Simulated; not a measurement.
# doublet SiSe− at 6 levels

Aim: a comparison of 6 runs (UHF/STO-3G, U-wB97X/STO-3G, UB2PLYP/STO-3G, UB3LYP/STO-3G, UHSE06/STO-3G, UPBE/STO-3G) of doublet SiSe−. 

Program for the calculation: unnamed code.

48 further runs of the same task are left out: 13 that didn't finish, 35 set aside as unsound or not needed.

## (1) The system as given

The species is SiSe− (2 atoms), meant as a doublet with charge -1. As SMILES of the parent species, `[Si][Se]`. Geometry: a GFN2-xTB relaxation, a rough one for these elements and not checked as a minimum. That shape belongs to the parent species and isn't relaxed for this state.

Bond lengths: Si1–Se2 2.125 Å.

## (2) The energy at UHF/STO-3G (run 1)

Contents of molecule.yaml:

```yaml
crystal:
  periodic: [false, false, false]
  atoms:
    - symbol: Si
      position_ang: [0.000000, 0.000000, 0.000000]
    - symbol: Se
      position_ang: [0.000000, 0.000000, 2.124530]
basis:
  gaussian:
    orbitals: STO-3G
total_charge: -1
magnetization:
  spin_polarized: true
  initial_magnetization: 1
hamiltonian:
  xc: hf
accuracy: high
```

Started as:

```console
$ dft run molecule.yaml --threads 1 --pin off --max-ram 2610MiB --events-out events.jsonl --progress --plain --runs-dir runs
```

The program printed:

```text
Warning: RAYON_NUM_THREADS=1 ignored (pool sized by the plan → 1); use --threads N
Functional definition: HF
  name "HF"
  exchange = exact_x
  correlation = 0
373 factors; integrals over basis functions are off by at most 2.4e-8 eV
mean field evaluation 1: about -72353.3978 eV, gradient 7.7e0 eV
mean field evaluation 2: about -72353.4305 eV, gradient 7.7e0 eV
mean field evaluation 4: about -72354.1801 eV, gradient 5.3e-1 eV
mean field evaluation 8: about -72354.1933 eV, gradient 7.9e-3 eV
mean field evaluation 16: about -72346.9486 eV, gradient 9.2e0 eV
mean field evaluation 32: about -72354.1799 eV, gradient 5.3e-1 eV
mean field -72354.19332574 eV, -2658.9675612872 hartree, gradient 1.4e-8 eV, S^2 0.760885; 0 other end points of the search recorded, 0 dependent functions left out
reference -72354.19332574 eV, -2658.9675612872 hartree; 25, 24 occupied and 2, 3 virtual orbitals, 373 factors
Total energy: -72354.19332574 eV, -2658.9675612872 hartree
```

It took 0.3 s on 1 thread of Arm Neoverse V1, shared host.

## (3) A single-point energy at U-wB97X/STO-3G (run 2)

Contents of in.yaml:

```yaml
crystal:
  periodic: [false, false, false]
  atoms:
    - {symbol: Si, position_ang: [0.000000, 0.000000, 0.000000]}
    - {symbol: Se, position_ang: [0.000000, 0.000000, 2.124530]}
basis:
  gaussian:
    orbitals: STO-3G
total_charge: -1
magnetization:
  spin_polarized: true
  initial_magnetization: 1
hamiltonian:
  xc: {name: wB97X}
accuracy: high
```

Started as:

```console
$ dft run in.yaml --threads 1 --pin off --max-ram 2610MiB --events-out events.jsonl --progress --plain --runs-dir runs
```

The program printed:

```text
Warning: RAYON_NUM_THREADS=1 ignored (pool sized by the plan → 1); use --threads N
Functional definition: wB97X
  name "wB97X"
  parameter omega = 0.3/bohr
  parameter cx = 0.157706
  parameter cx1 = 0.726479
  parameter cx2 = 1.04760
  parameter cx3 = -5.70635
  parameter cx4 = 13.2794
  parameter css1 = -4.33879
  parameter css2 = 18.2308
  parameter css3 = -31.7430
  parameter css4 = 17.2901
  parameter cos1 = 2.37031
  parameter cos2 = -11.3995
  parameter cos3 = 6.58405
  parameter cos4 = -3.78132
  exchange = spin_sum(e_x_unif_sr(omega)*poly(b97_u_x, 1 - cx, cx1, cx2, cx3, cx4)) + cx*exact_x_sr(omega)
      + exact_x_lr(omega)
  correlation = spin_sum(e_c_pw_same_spin*poly(b97_u_same, 1, css1, css2, css3, css4))
      + integral(e_c_pw_opposite_spin*poly(b97_u_opposite, 1, cos1, cos2, cos3, cos4))
373 factors; integrals over basis functions are off by at most 2.4e-8 eV
107 factors; integrals over basis functions are off by at most 1.5e-9 eV
mean field evaluation 1: about -72405.1594 eV, gradient 8.6e0 eV
mean field evaluation 2: about -72405.6821 eV, gradient 6.8e0 eV
mean field evaluation 4: about -72406.1170 eV, gradient 2.0e-1 eV
mean field evaluation 8: about -72406.1175 eV, gradient 1.5e-2 eV
mean field evaluation 16: about -72406.1175 eV, gradient 4.3e-6 eV
mean field -72406.11747513 eV, -2660.8757385820 hartree, gradient 4.6e-8 eV, S^2 0.755480; 0 other end points of the search recorded, 0 dependent functions left out
reference -72406.11747390 eV, -2660.8757385365 hartree; 25, 24 occupied and 2, 3 virtual orbitals, 373 factors
Total energy: -72406.11747390 eV, -2660.8757385365 hartree
```

It took 10 s on 1 thread of Arm Neoverse V1, shared host; peak memory 0.35 GiB.

Runs 3 to 4 aren't shown in full; the table further down has their settings and results.

## (4) A single-point energy at UHSE06/STO-3G (run 5)

Contents of job.yaml:

```yaml
crystal:
  periodic: [false, false, false]
  atoms:
    - {symbol: Si, position_ang: [0.000000, 0.000000, 0.000000]}
    - {symbol: Se, position_ang: [0.000000, 0.000000, 2.124530]}
basis:
  gaussian:
    orbitals: STO-3G
total_charge: -1
magnetization:
  spin_polarized: true
  initial_magnetization: 1
hamiltonian:
  xc: {name: HSE06}
accuracy: high
```

Started as:

```console
$ dft run job.yaml --threads 1 --pin off --max-ram 2610MiB --events-out events.jsonl --progress --plain --runs-dir runs
```

The program printed:

```text
Warning: RAYON_NUM_THREADS=1 ignored (pool sized by the plan → 1); use --threads N
Functional definition: HSE06
  name "HSE06"
  parameter a = 0.25
  parameter omega = 0.11/bohr
  exchange = pbe_x - a*pbe_x_sr(omega) + a*exact_x_sr(omega)
  correlation = pbe_c
373 factors; integrals over basis functions are off by at most 2.4e-8 eV
49 factors; integrals over basis functions are off by at most 1.2e-9 eV
mean field evaluation 1: about -72394.9218 eV, gradient 7.8e0 eV
mean field evaluation 2: about -72390.8203 eV, gradient 2.4e1 eV
mean field evaluation 4: about -72395.6614 eV, gradient 1.1e-1 eV
mean field evaluation 8: about -72395.6565 eV, gradient 2.3e-3 eV
mean field evaluation 16: about -72395.6565 eV, gradient 1.4e-8 eV
mean field -72395.65645960 eV, -2660.4913033519 hartree, gradient 1.5e-8 eV, S^2 0.754288; 1 other end points of the search recorded, 0 dependent functions left out
reference -72395.65646118 eV, -2660.4913034100 hartree; 25, 24 occupied and 2, 3 virtual orbitals, 373 factors
Total energy: -72395.65646118 eV, -2660.4913034100 hartree
```

Run time: 3.6 s. Hardware: 1 thread of Arm Neoverse V1, shared host; peak memory 0.13 GiB.

## (5) The energy at UPBE/STO-3G (run 6)

in.yaml: that of step 3 with these lines changed.

```diff
@@ -13,3 +13,3 @@
 hamiltonian:
-  xc: {name: wB97X}
+  xc: {name: PBE}
 accuracy: high
```

Started as:

```console
$ dft run in.yaml --threads 1 --pin off --max-ram 2610MiB --events-out events.jsonl --progress --plain --runs-dir runs
```

The program printed:

```text
Warning: RAYON_NUM_THREADS=1 ignored (pool sized by the plan → 1); use --threads N
Functional definition: PBE
  name "PBE"
  parameter kappa = 0.804
  parameter beta = 0.06672455060314922
  exchange = pbe_x(kappa = kappa, mu = beta*pi^2/3)
  correlation = pbe_c(beta = beta)
373 factors; integrals over basis functions are off by at most 2.4e-8 eV
mean field evaluation 1: about -72388.1516 eV, gradient 8.2e0 eV
mean field evaluation 2: about -72378.5263 eV, gradient 3.5e1 eV
mean field evaluation 4: about -72388.8875 eV, gradient 9.1e-1 eV
mean field evaluation 8: about -72388.9092 eV, gradient 4.1e-1 eV
mean field evaluation 16: about -72388.9033 eV, gradient 5.8e-9 eV
mean field -72388.90331193 eV, -2660.2431297525 hartree, gradient 5.8e-9 eV, S^2 0.753083; 1 other end points of the search recorded, 0 dependent functions left out
reference -72388.90331352 eV, -2660.2431298107 hartree; 25, 24 occupied and 2, 3 virtual orbitals, 373 factors
Total energy: -72388.90331352 eV, -2660.2431298107 hartree
```

Wall time 2.4 s (1 thread of Arm Neoverse V1, shared host); peak memory 0.12 GiB.

## (6) Overview of the runs

| run | level | frozen core orbitals | energy (Eh) | ⟨S²⟩ | wall time |
| --- | --- | --- | --- | --- | --- |
| 1 | UHF/STO-3G | – | -2658.967561 | 0.761 | 0.3 s |
| 2 | U-wB97X/STO-3G | – | -2660.875739 | 0.755 | 10 s |
| 3 | UB2PLYP/STO-3G | 14 | -2660.357984 | 0.755 | 2 s |
| 4 | UB3LYP/STO-3G | – | -2660.812281 | 0.753 | 2.5 s |
| 5 | UHSE06/STO-3G | – | -2660.491303 | 0.754 | 3.6 s |
| 6 | UPBE/STO-3G | – | -2660.243130 | 0.753 | 2.4 s |

## (7) Results

| quantity | value |
| --- | --- |
| run 6: total energy | -2660.24313 Eh |
| run 6: ⟨S²⟩ | 0.753 |

Totals of different functionals can't be ranked against each other. In runs 1, 2, 3, 4, 5, 6 the basis is minimal, so the values are rough. All runs together took 21 s, the longest 10 s.
